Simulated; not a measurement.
# SiS3: what a guessed cell relaxes into

Where does this trial cell of SiS3 go when cell and atoms are let free?

Method: DFT PBE, scalar-relativistic, plane waves, PAW.

**1. Starting point**

The structure is cubic, space group Im-3m (No. 229). Conventional cell: a = 5.594 Å, b = 5.594 Å, c = 5.594 Å, α = 90.00°, β = 90.00°, γ = 90.00°. Si (site symmetry m-3m) has 6 S at 2.80 Å as nearest neighbours. Around S (site symmetry 4/mmm) lie 2 Si at 2.80 Å and 4 S at 2.80 Å.

Coordinates:

```xyz
4
Lattice="-2.7972 2.7972 2.7972 2.7972 -2.7972 2.7972 2.7972 2.7972 -2.7972" Properties=species:S:1:pos:R:3 pbc="T T T"
Si    0.0000    0.0000    0.0000
S     2.7972    0.0000    0.0000
S     0.0000    2.7972    0.0000
S     0.0000    0.0000    2.7972
```

Recipe of the guess: species swapped into a database cell of Sb3Au (Im-3m, No. 229), with S on the Sb sites and Si on the Au sites. Lengths come from tabulated atomic sizes and are only a guess.

**2. A first look at the guess**

File input.yaml:

```yaml
crystal:
  lattice:
    - [-2.79719544, 2.79719544, 2.79719544]
    - [2.79719544, -2.79719544, 2.79719544]
    - [2.79719544, 2.79719544, -2.79719544]
  atoms:
    - { symbol: Si, position: [0.0, 0.0, 0.0] }
    - { symbol: S, position: [0.0, 0.5, 0.5] }
    - { symbol: S, position: [0.5, 0.0, 0.5] }
    - { symbol: S, position: [0.5, 0.5, 0.0] }
basis:
  ecutwfc: 420
kpoints:
  mp_grid: { grid: [4, 4, 4] }
hamiltonian:
  xc: pbe
scf:
  occupations: { method: gaussian, width: 0.1 }
  lower_state_search: "off"
output:
  forces: true
  stress: true
  eigenvalues: true
```

Command:

```sh
$ dft run input.yaml --threads 1 --pin off --max-ram 2560MiB --backend cpu --events-out ev --progress --plain --runs-dir out
```

What it wrote, cut to the lines that bear on the results:

```text
Warning: RAYON_NUM_THREADS=1 ignored (pool sized by the plan → 1); use --threads N
[...]
Pseudopotentials: kind: paw
Pseudopotential: Si, paw, valence charge 4, recommended cutoff 420 eV (normal), Si.paw
Pseudopotential: S, paw, valence charge 6, recommended cutoff 420 eV (normal), S.paw
Functional definition: PBE
[...]
Crystal: 4 atoms, lattice volume = 87.544 Å³
Basis set: ecut = 420 eV, 1721 PW (Γ), exchange–correlation on 72×72×72 points (8 copies of the dense FFT grid, shifted against one another)
Bands: 15, of which v1, the nominal top of the filled ones, is band 11 counted from 1 (10 counted from 0)
Symmetry: 48 space group operations
Space group: Im-3m (ITA 229), of the structure as read, at distance tolerance 4.4e-5 Å
k-points: 8 of 64
[...]
SCF iter   1: F=—  HF=-3339.685222 eV  |F-HF|=—  |Δ(HF+E_count)|=         —  Δρ=4.00e-3  dr2=1.87e-2  ethr=1.77e-3  ⟨swp⟩=6.1  Hψ=662  notcnv=0
[...]
SCF iter   6: F=-3339.679381 eV  HF=-3339.679381 eV  |F-HF|=2.14e-11  |Δ(HF+E_count)|=   9.93e-9  Δρ=1.59e-7  dr2=1.60e-11  ethr=9.34e-12  ⟨swp⟩=2.8  Hψ=457  notcnv=0
[...]
SCF converged after 6 iterations
Free energy (F): -3339.679381 eV
[...]
E sigma→0 (E₀):  -3339.671039 eV
Entropy (-TS):   -0.016683 eV (-4.171 meV/atom)
Fermi energy:    5.533408 eV
[...]
--- Forces (eV/Å), atoms counted from 1 ---
  atom   1  Si    -0.00000000     0.00000000     0.00000000
  atom   2  S     -0.00000000    -0.00000000    -0.00000000
  atom   3  S      0.00000000     0.00000000    -0.00000000
  atom   4  S      0.00000000    -0.00000000     0.00000000
[...]
--- Stress (GPa, compression-positive) ---
       -9.989681       0.000000      -0.000000
        0.000000      -9.989681      -0.000000
       -0.000000      -0.000000      -9.989681
  P = ⅓ Tr σ = -9.9897 GPa (-99.897 kbar)
--- Band table (eV; the first three rows and the last of 8) ---
  k-point 0: bands = ["-9.2106", "-5.9811", "-5.9811", "-0.2417", "0.8781", "0.8781", "0.8781", "1.6851", "1.6851", "1.6851", "6.8635", "6.8635", "6.8635", "8.8933", "8.8933"]
[...]
```

Wall time 4.5 s (1 thread of Intel Xeon at 2.50GHz (Skylake/Cascade Lake), shared host); peak memory 0.33 GiB.

From the probe: pressure -10.0 GPa, largest force 0.00 eV/Å, gap on this mesh none (metal). A guess like this is first relaxed loosely on the coarse mesh.

**3. Rough relaxation on the coarse mesh**

Changes to input.yaml since step 2:

```diff
@@ -23 +23,6 @@
   eigenvalues: true
+relax:
+  adjacent_minimum: "off"
+  f_tol: 0.04
+  max_steps: 70
+  cell: { stress_tol: 0.4 }
```

Command:

```sh
$ dft run input.yaml --threads 1 --pin off --max-ram 2560MiB --backend cpu --events-out ev --progress --plain --runs-dir out
```

What it wrote:

```text
Warning: RAYON_NUM_THREADS=1 ignored (pool sized by the plan → 1); use --threads N
Engine: dft, x86_64-unknown-linux-gnu
[... 4 set-up lines as earlier in the session ...]
  parameter kappa = 0.804
  parameter beta = 0.06672455060314922
  exchange = pbe_x(kappa = kappa, mu = beta*pi^2/3)
  correlation = pbe_c(beta = beta)
Crystal: 4 atoms, lattice volume = 87.544 Å³
Basis set: ecut = 420 eV, 1721 PW (Γ), exchange–correlation on 72×72×72 points (8 copies of the dense FFT grid, shifted against one another)
Bands: 15, of which v1, the nominal top of the filled ones, is band 11 counted from 1 (10 counted from 0)
[... 2 set-up lines as earlier in the session ...]
k-points: 8 of 64
Non-local potential: Si, projectors of the file, l = 0: 2, l = 1: 2, l = 2: 2
Non-local potential: S, projectors of the file, l = 0: 2, l = 1: 2, l = 2: 2
PAW form: soft (Blöchl's): semilocal exchange-correlation on the pseudo side does not see the compensation charge
PAW one-centre angular grid: Si, 110 points (default); XC on 64 Gauss nodes
PAW one-centre angular grid: S, 110 points (default); XC on 64 Gauss nodes
Initial density: superposition of atomic densities (neutral atoms: chi_scale 0, normalization atom), corrected by the library's trained network
Initial wavefunctions: pseudopotential atomic-orbital guess
Functional: x = pbe(κ = 0.804, μ = 0.2195149727645171), c = pbe(β = 0.06672455060314922)
SCF iter   1: F=—  HF=-3339.685222 eV  |F-HF|=—  |Δ(HF+E_count)|=         —  Δρ=4.00e-3  dr2=1.87e-2  ethr=1.77e-3  ⟨swp⟩=6.1  Hψ=662  notcnv=0
preconditioner: auto → none  [insulator: Δε(μ)=0.251 eV  Ē_g=7.653 eV  σ=0.100 eV  W_gap=0.67  n_scr=12 (ndim 8)  ℏωp=18.6 eV  f_vac=0.000  D(μ)=3.66/eV (n_scr^D=18)  ε∞_Penn≈6.9]
SCF iter   2: F=—  HF=-3339.679253 eV  |F-HF|=—  |Δ(HF+E_count)|=   5.97e-3  Δρ=1.22e-3  dr2=1.13e-3  ethr=8.49e-5  ⟨swp⟩=2.0  Hψ=240  notcnv=0
SCF iter   3: F=—  HF=-3339.679290 eV  |F-HF|=—  |Δ(HF+E_count)|=   3.71e-5  Δρ=1.96e-4  dr2=1.47e-5  ethr=5.15e-6  ⟨swp⟩=2.9  Hψ=222  notcnv=0
SCF iter   4: F=—  HF=-3339.679378 eV  |F-HF|=—  |Δ(HF+E_count)|=   8.83e-5  Δρ=4.04e-5  dr2=6.83e-7  ethr=6.69e-8  ⟨swp⟩=2.1  Hψ=200  notcnv=0
iter 5 did not close the SCF: its close was put off for the readings that it lacked (scf_convergence_deferred on its scf_iter line)
SCF iter   5: F=-3339.679381 eV  HF=-3339.679381 eV  |F-HF|=8.67e-9  |Δ(HF+E_count)|=   2.29e-6  Δρ=1.93e-6  dr2=2.05e-9  ethr=3.11e-9  ⟨swp⟩=2.0  Hψ=206  notcnv=0
SCF iter   6: F=-3339.679381 eV  HF=-3339.679381 eV  |F-HF|=2.00e-11  |Δ(HF+E_count)|=   9.56e-9  Δρ=1.56e-7  dr2=1.50e-11  ethr=9.34e-12  ⟨swp⟩=2.9  Hψ=463  notcnv=0
SCF 1 converged in 6 iterations: F = -3339.679381 eV  dr2 = 1.50e-11
relax step   1: F+E_penalty+E_count = -3339.67938057 eV  Δ(F+E_penalty+E_count) = +0.000e0 eV  max|allowed force component| = 1.258e-29 eV/Å  Δτ_max = 0.0000 Å  P = -9.990 GPa  Ω = 87.544 Å³  (6 SCF iters, dr2 threshold 1.00e-7 eV, accepted)
Crystal: 4 atoms, lattice volume = 75.355 Å³
Basis set: ecut = 420 eV, 1481 PW (Γ), exchange–correlation on 72×72×72 points (8 copies of the dense FFT grid, shifted against one another)
Initial density: handed on by an earlier stage of this run
Initial wavefunctions: those handed on with the density
iter 1 solved again at ethr=2.16e-4 eV; its pass at ethr=3.10e-3 eV (dr2=4.75e-2 eV) is discarded
SCF iter   1: F=—  HF=-3340.290433 eV  |F-HF|=—  |Δ(HF+E_count)|=         —  Δρ=5.48e-3  dr2=4.81e-2  ethr=2.16e-4  ⟨swp⟩=1.0  Hψ=800  notcnv=0
preconditioner: auto → none  [insulator: Δε(μ)=0.258 eV  Ē_g=8.461 eV  σ=0.100 eV  W_gap=0.93  n_scr=12 (ndim 8)  ℏωp=20.1 eV  f_vac=0.000  D(μ)=1.12/eV (n_scr^D=0)  ε∞_Penn≈6.6]
SCF iter   2: F=—  HF=-3340.278753 eV  |F-HF|=—  |Δ(HF+E_count)|=   1.17e-2  Δρ=2.24e-3  dr2=5.73e-3  ethr=2.16e-4  ⟨swp⟩=2.4  Hψ=163  notcnv=0
SCF iter   3: F=—  HF=-3340.278065 eV  |F-HF|=—  |Δ(HF+E_count)|=   6.88e-4  Δρ=3.96e-4  dr2=8.46e-5  ethr=2.60e-5  ⟨swp⟩=2.5  Hψ=184  notcnv=0
SCF iter   4: F=—  HF=-3340.278118 eV  |F-HF|=—  |Δ(HF+E_count)|=   5.30e-5  Δρ=4.11e-5  dr2=1.32e-6  ethr=3.84e-7  ⟨swp⟩=2.4  Hψ=204  notcnv=0
iter 5 did not close the SCF: its close was put off for the readings that it lacked (scf_convergence_deferred on its scf_iter line)
SCF iter   5: F=-3340.278119 eV  HF=-3340.278119 eV  |F-HF|=2.57e-8  |Δ(HF+E_count)|=   1.26e-6  Δρ=6.05e-6  dr2=1.60e-8  ethr=5.99e-9  ⟨swp⟩=2.1  Hψ=198  notcnv=0
SCF iter   6: F=-3340.278119 eV  HF=-3340.278119 eV  |F-HF|=1.07e-10  |Δ(HF+E_count)|=   3.22e-8  Δρ=3.68e-7  dr2=2.25e-10  ethr=7.27e-11  ⟨swp⟩=2.9  Hψ=465  notcnv=0
SCF 2 converged in 6 iterations: F = -3340.278119 eV  dr2 = 2.25e-10
relax step   2: F+E_penalty+E_count = -3340.27811928 eV  Δ(F+E_penalty+E_count) = -5.987e-1 eV  max|allowed force component| = 3.012e-30 eV/Å  Δτ_max = 0.0000 Å  P = -4.574 GPa  Ω = 75.355 Å³  energy of the carried Pulay correction = +4.085e-4 eV  (6 SCF iters, dr2 threshold 4.00e-7 eV, accepted)
Crystal: 4 atoms, lattice volume = 67.453 Å³
Basis set: ecut = 420 eV, 1289 PW (Γ), exchange–correlation on 72×72×72 points (8 copies of the dense FFT grid, shifted against one another)
iter 1 solved again at ethr=2.03e-4 eV; its pass at ethr=3.10e-3 eV (dr2=4.47e-2 eV) is discarded
SCF iter   1: F=—  HF=-3340.343796 eV  |F-HF|=—  |Δ(HF+E_count)|=         —  Δρ=5.63e-3  dr2=4.42e-2  ethr=2.03e-4  ⟨swp⟩=1.0  Hψ=783  notcnv=0
preconditioner: auto → none  [insulator: Δε(μ)=0.209 eV  Ē_g=9.056 eV  σ=0.100 eV  W_gap=0.85  n_scr=12 (ndim 8)  ℏωp=21.2 eV  f_vac=0.000  D(μ)=1.99/eV (n_scr^D=12)  ε∞_Penn≈6.5]
SCF iter   2: F=—  HF=-3340.331586 eV  |F-HF|=—  |Δ(HF+E_count)|=   1.22e-2  Δρ=2.17e-3  dr2=4.66e-3  ethr=2.01e-4  ⟨swp⟩=2.4  Hψ=168  notcnv=0
SCF iter   3: F=—  HF=-3340.330806 eV  |F-HF|=—  |Δ(HF+E_count)|=   7.80e-4  Δρ=4.17e-4  dr2=8.75e-5  ethr=2.12e-5  ⟨swp⟩=2.5  Hψ=184  notcnv=0
SCF iter   4: F=—  HF=-3340.330836 eV  |F-HF|=—  |Δ(HF+E_count)|=   2.94e-5  Δρ=5.47e-5  dr2=1.65e-6  ethr=3.98e-7  ⟨swp⟩=2.1  Hψ=206  notcnv=0
iter 5 did not close the SCF: its close was put off for the readings that it lacked (scf_convergence_deferred on its scf_iter line)
SCF iter   5: F=-3340.330837 eV  HF=-3340.330837 eV  |F-HF|=1.73e-8  |Δ(HF+E_count)|=   1.40e-6  Δρ=5.13e-6  dr2=8.13e-9  ethr=7.49e-9  ⟨swp⟩=2.1  Hψ=186  notcnv=0
SCF iter   6: F=-3340.330837 eV  HF=-3340.330837 eV  |F-HF|=2.55e-11  |Δ(HF+E_count)|=   2.13e-8  Δρ=2.92e-7  dr2=7.87e-11  ethr=3.70e-11  ⟨swp⟩=1.9  Hψ=404  notcnv=0
SCF 3 converged in 6 iterations: F = -3340.330837 eV  dr2 = 7.87e-11
relax step   3: F+E_penalty+E_count = -3340.33083709 eV  Δ(F+E_penalty+E_count) = -5.272e-2 eV  max|allowed force component| = 3.034e-30 eV/Å  Δτ_max = 0.0000 Å  P = +3.142 GPa  Ω = 67.453 Å³  energy of the carried Pulay correction = +7.078e-4 eV  (6 SCF iters, dr2 threshold 4.00e-7 eV, accepted)
Crystal: 4 atoms, lattice volume = 70.224 Å³
Basis set: ecut = 420 eV, 1409 PW (Γ), exchange–correlation on 72×72×72 points (8 copies of the dense FFT grid, shifted against one another)
iter 1 solved again at ethr=3.10e-5 eV; its pass at ethr=3.10e-3 eV (dr2=6.82e-3 eV) is discarded
SCF iter   1: F=—  HF=-3340.358495 eV  |F-HF|=—  |Δ(HF+E_count)|=         —  Δρ=2.16e-3  dr2=6.87e-3  ethr=3.10e-5  ⟨swp⟩=1.2  Hψ=758  notcnv=0
preconditioner: auto → none  [insulator: Δε(μ)=0.203 eV  Ē_g=8.862 eV  σ=0.100 eV  W_gap=0.84  n_scr=12 (ndim 8)  ℏωp=20.8 eV  f_vac=0.000  D(μ)=2.10/eV (n_scr^D=12)  ε∞_Penn≈6.5]
SCF iter   2: F=—  HF=-3340.356687 eV  |F-HF|=—  |Δ(HF+E_count)|=   1.81e-3  Δρ=8.40e-4  dr2=7.00e-4  ethr=3.10e-5  ⟨swp⟩=2.2  Hψ=164  notcnv=0
SCF iter   3: F=—  HF=-3340.356613 eV  |F-HF|=—  |Δ(HF+E_count)|=   7.43e-5  Δρ=1.75e-4  dr2=1.65e-5  ethr=3.18e-6  ⟨swp⟩=2.4  Hψ=187  notcnv=0
SCF iter   4: F=—  HF=-3340.356612 eV  |F-HF|=—  |Δ(HF+E_count)|=   1.31e-6  Δρ=2.29e-5  dr2=3.09e-7  ethr=7.50e-8  ⟨swp⟩=2.0  Hψ=188  notcnv=0
iter 5 did not close the SCF: its close was put off for the readings that it lacked (scf_convergence_deferred on its scf_iter line)
SCF iter   5: F=-3340.356612 eV  HF=-3340.356612 eV  |F-HF|=3.46e-9  |Δ(HF+E_count)|=   2.80e-7  Δρ=2.15e-6  dr2=1.45e-9  ethr=1.40e-9  ⟨swp⟩=2.1  Hψ=186  notcnv=0
SCF iter   6: F=-3340.356612 eV  HF=-3340.356612 eV  |F-HF|=9.09e-12  |Δ(HF+E_count)|=   4.07e-9  Δρ=1.38e-7  dr2=7.90e-12  ethr=6.58e-12  ⟨swp⟩=1.1  Hψ=372  notcnv=0
SCF 4 converged in 6 iterations: F = -3340.356612 eV  dr2 = 7.90e-12
relax step   4: F+E_penalty+E_count = -3340.35661200 eV  Δ(F+E_penalty+E_count) = -2.577e-2 eV  max|allowed force component| = 1.647e-29 eV/Å  Δτ_max = 0.0000 Å  P = -0.049 GPa  Ω = 70.224 Å³  energy of the carried Pulay correction = +5.994e-4 eV  (6 SCF iters, dr2 threshold 4.00e-7 eV, accepted)
Basis set: ecut = 420 eV, 1409 PW (Γ), exchange–correlation on 64×64×64 points (8 copies of the dense FFT grid, shifted against one another)
Initial wavefunctions: pseudopotential atomic-orbital guess (no wavefunctions were taken with the density)
iter 1 solved again at ethr=2.08e-7 eV; its pass at ethr=3.10e-3 eV (dr2=4.58e-5 eV) is discarded
SCF iter   1: F=—  HF=-3340.356059 eV  |F-HF|=—  |Δ(HF+E_count)|=         —  Δρ=5.87e-5  dr2=1.89e-7  ethr=2.08e-7  ⟨swp⟩=3.0  Hψ=1030  notcnv=0
preconditioner: auto → none  [insulator: Δε(μ)=0.211 eV  Ē_g=8.854 eV  σ=0.100 eV  W_gap=0.86  n_scr=12 (ndim 8)  ℏωp=20.8 eV  f_vac=0.000  D(μ)=1.95/eV (n_scr^D=12)  ε∞_Penn≈6.5]
SCF iter   2: F=—  HF=-3340.356072 eV  |F-HF|=—  |Δ(HF+E_count)|=   1.29e-5  Δρ=2.99e-5  dr2=4.90e-8  ethr=8.57e-10  ⟨swp⟩=2.4  Hψ=206  notcnv=0
iter 3 did not close the SCF: its close was put off for the readings that it lacked (scf_convergence_deferred on its scf_iter line)
SCF iter   3: F=-3340.356073 eV  HF=-3340.356073 eV  |F-HF|=1.67e-10  |Δ(HF+E_count)|=   4.06e-7  Δρ=5.94e-7  dr2=3.22e-10  ethr=2.23e-10  ⟨swp⟩=2.0  Hψ=207  notcnv=0
iter 4 did not close the SCF: its close was put off for the readings that it lacked (scf_convergence_deferred on its scf_iter line)
SCF iter   4: F=-3340.356073 eV  HF=-3340.356073 eV  |F-HF|=1.18e-11  |Δ(HF+E_count)|=  2.27e-11  Δρ=2.06e-7  dr2=6.13e-12  ethr=1.46e-12  ⟨swp⟩=2.1  Hψ=186  notcnv=0
iter 5 did not close the SCF: its close was put off for the readings that it lacked (scf_convergence_deferred on its scf_iter line)
SCF iter   5: F=-3340.356073 eV  HF=-3340.356073 eV  |F-HF|=9.09e-13  |Δ(HF+E_count)|=  1.27e-11  Δρ=2.54e-8  dr2=7.05e-14  ethr=1.00e-12  ⟨swp⟩=1.0  Hψ=120  notcnv=0
iter 6 did not close the SCF: its close was put off for the readings that it lacked (scf_convergence_deferred on its scf_iter line)
SCF iter   6: F=-3340.356073 eV  HF=-3340.356073 eV  |F-HF|=4.55e-13  |Δ(HF+E_count)|=  1.82e-12  Δρ=2.84e-9  dr2=1.99e-15  ethr=1.00e-12  ⟨swp⟩=1.0  Hψ=120  notcnv=0
SCF iter   7: F=-3340.356073 eV  HF=-3340.356073 eV  |F-HF|=9.09e-13  |Δ(HF+E_count)|=    0.00e0  Δρ=2.20e-10  dr2=7.93e-18  ethr=1.00e-12  ⟨swp⟩=1.0  Hψ=272  notcnv=0
SCF 5 converged in 7 iterations: F = -3340.356073 eV  dr2 = 7.93e-18
relax step   5: F+E_penalty+E_count = -3340.35607268 eV  Δ(F+E_penalty+E_count) = +5.393e-4 eV  max|allowed force component| = 1.680e-29 eV/Å  Δτ_max = 0.0000 Å  P = -0.050 GPa  Ω = 70.224 Å³  stress off target by 4.96e-2 GPa  SCF on the basis re-selected at this cell (its energy is not comparable with the rows above)  (7 SCF iters)
basis re-selected at this cell: Δ(F+E_penalty+E_count) = +5.393e-4 eV, ΔP = -0.001 GPa vs the last step (what re-selecting the basis moved, of the pressure what is left beyond the Pulay correction that the steps carried, after the strain that the cell walked since its last selection, with what the two solves' SCF thresholds leave and, on support functions, any second-order correction that the steps lacked; it is no measure of the basis error at this ecutwfc). The dense FFT grid was sized anew with the basis: this SCF ran on 32×32×32 points, the steps before it on 36×36×36, so part of this shift can come from that change (see relax.cell in the input reference). This SCF's stress stands 4.96e-2 GPa from its target on what of the cell is left free (relax.cell.stress_tol is 4.00e-1 GPa) and its largest allowed force component is 1.68e-29 eV/Å (relax.f_tol is 4.00e-2 eV/Å): within both
SCF converged after 7 iterations
Free energy (F): -3340.356073 eV
Harris-Foulkes:  -3340.356073 eV  (|F-HF|=9.09e-13)
Internal energy: -3340.346326 eV  (E = F + TS)
E sigma→0 (E₀):  -3340.351200 eV
Entropy (-TS):   -0.009746 eV (-2.437 meV/atom)
Fermi energy:    8.579883 eV
--- Per-component energies (eV) ---
  E_band       = 34.091490
  E_kinetic    = 352.565150
  E_local      = -264.282309  (includes V_loc(G=0)·N_el)
  E_nonlocal   = 113.949378
  E_hartree    = 76.922174
  E_xc         = -344.094403
  E_vxc        = -305.890374  (∫ρ·V_xc dr)
  E_paw        = -2312.052770  (= ΣΔE_a)
  E_vpaw       = -16.094715  (= ΣTr[D̂ρ^β])
  E_aug_tail   = 0.000014  (compensation charges beyond the density's cutoff)
  E_ewald      = -963.353559
  E_smearing   = -0.009746  (= −TS)
  E_closure    = -0.000000  (closes the sum)
  Σ components = -3340.356073   (vs F -3340.356073, Δ=0.00e0)
--- Forces (eV/Å), atoms counted from 1 ---
  atom   1  Si     0.00000000    -0.00000000    -0.00000000
  atom   2  S      0.00000000     0.00000000     0.00000000
  atom   3  S     -0.00000000     0.00000000     0.00000000
  atom   4  S     -0.00000000     0.00000000    -0.00000000
  max |Σ_I F_I| component: 3.57e-29 eV/Å
--- Stress (GPa, compression-positive) ---
       -0.049630      -0.000000       0.000000
       -0.000000      -0.049630       0.000000
       -0.000000      -0.000000      -0.049630
  P = ⅓ Tr σ = -0.0496 GPa (-0.496 kbar)
--- Band table (eV; the first three rows and the last of 8) ---
  k-point 0: bands = ["-8.1365", "-3.3303", "-3.3303", "2.4442", "2.4442", "2.4442", "2.9202", "3.5588", "3.5588", "3.5588", "10.3568", "10.3568", "10.3568", "10.5743", "10.5743"]
  k-point 1: bands = ["-7.6407", "-4.2958", "-3.6423", "0.9464", "2.1974", "3.2578", "3.3064", "3.4775", "4.4816", "6.0582", "8.2284", "8.4873", "10.5388", "11.9398", "11.9561"]
  k-point 2: bands = ["-6.5973", "-5.7371", "-3.9039", "0.1067", "1.9801", "3.0012", "4.7176", "5.5876", "5.5923", "5.7938", "6.5783", "9.3019", "9.5730", "10.1291", "10.8151"]
  k-point 7: bands = ["-6.0100", "-6.0100", "-3.4551", "0.5509", "0.5509", "0.5509", "3.8122", "5.1001", "5.1001", "5.1001", "11.0222", "11.0222", "11.0222", "13.7016", "13.7016"]
--- Relaxed structure (4 steps of the walk, 4 accepted, 1 SCFs on fresh bases) ---
  F+E_penalty+E_count = -3340.35607268 eV   max|allowed force component| = 1.680e-29 eV/Å   (the final SCF, on the basis selected at the relaxed cell)
  cell:  # Å, volume = 70.2240 Å³
    - [-2.5990129150299346, 2.5990129150299346, 2.5990129150299346]
    - [2.5990129150299346, -2.5990129150299346, 2.5990129150299346]
    - [2.5990129150299346, 2.5990129150299346, -2.5990129150299346]
  atoms:
    - { symbol: Si, position: [1.0901594629415697e-34, -1.945073989143148e-33, -1.2622899044586604e-33] }
    - { symbol: S, position: [-1.0895023028301271e-34, 0.5000000000000001, 0.5000000000000001] }
    - { symbol: S, position: [0.5000000000000001, 8.003364792578993e-34, 0.5000000000000001] }
    - { symbol: S, position: [0.5000000000000001, 0.5000000000000001, -6.886802047128784e-36] }
```

Wall time 16 s (1 thread of Intel Xeon at 2.50GHz (Skylake/Cascade Lake), shared host); peak memory 0.34 GiB.

Relaxation path:

```
step  E - E(step 1) (eV/cell)  largest force component (eV/Å)  pressure (GPa)  volume (Å³)
   1                   0.0000                          0.0000           -9.99        87.54
   2                  -0.5987                          0.0000           -4.57        75.36
   3                  -0.6515                          0.0000            3.14        67.45
   4                  -0.6772                          0.0000           -0.05        70.22
   5                  -0.6767                          0.0000           -0.05        70.22
```

Step 1 is the start. Step 5 repeats the geometry before it on a plane-wave basis chosen anew for that cell, so its energy need not be comparable with the rows above.

Lengths and angles in the start's conventional setting:

|  | before | after | change |
| --- | --- | --- | --- |
| a (Å) | 5.594 | 5.198 | -7.1 % |
| b (Å) | 5.594 | 5.198 | -7.1 % |
| c (Å) | 5.594 | 5.198 | -7.1 % |
| volume (Å³/atom) | 21.89 | 17.56 | -19.8 % |
| shortest distance (Å) | 2.797 | 2.599 | -7.1 % |
| space group (0.01 Å) | Im-3m | Im-3m | same |

Forces and stress were held to the start's 48 operations: a distortion of lower symmetry was not tested.

(Continued in part 2 of 2.)
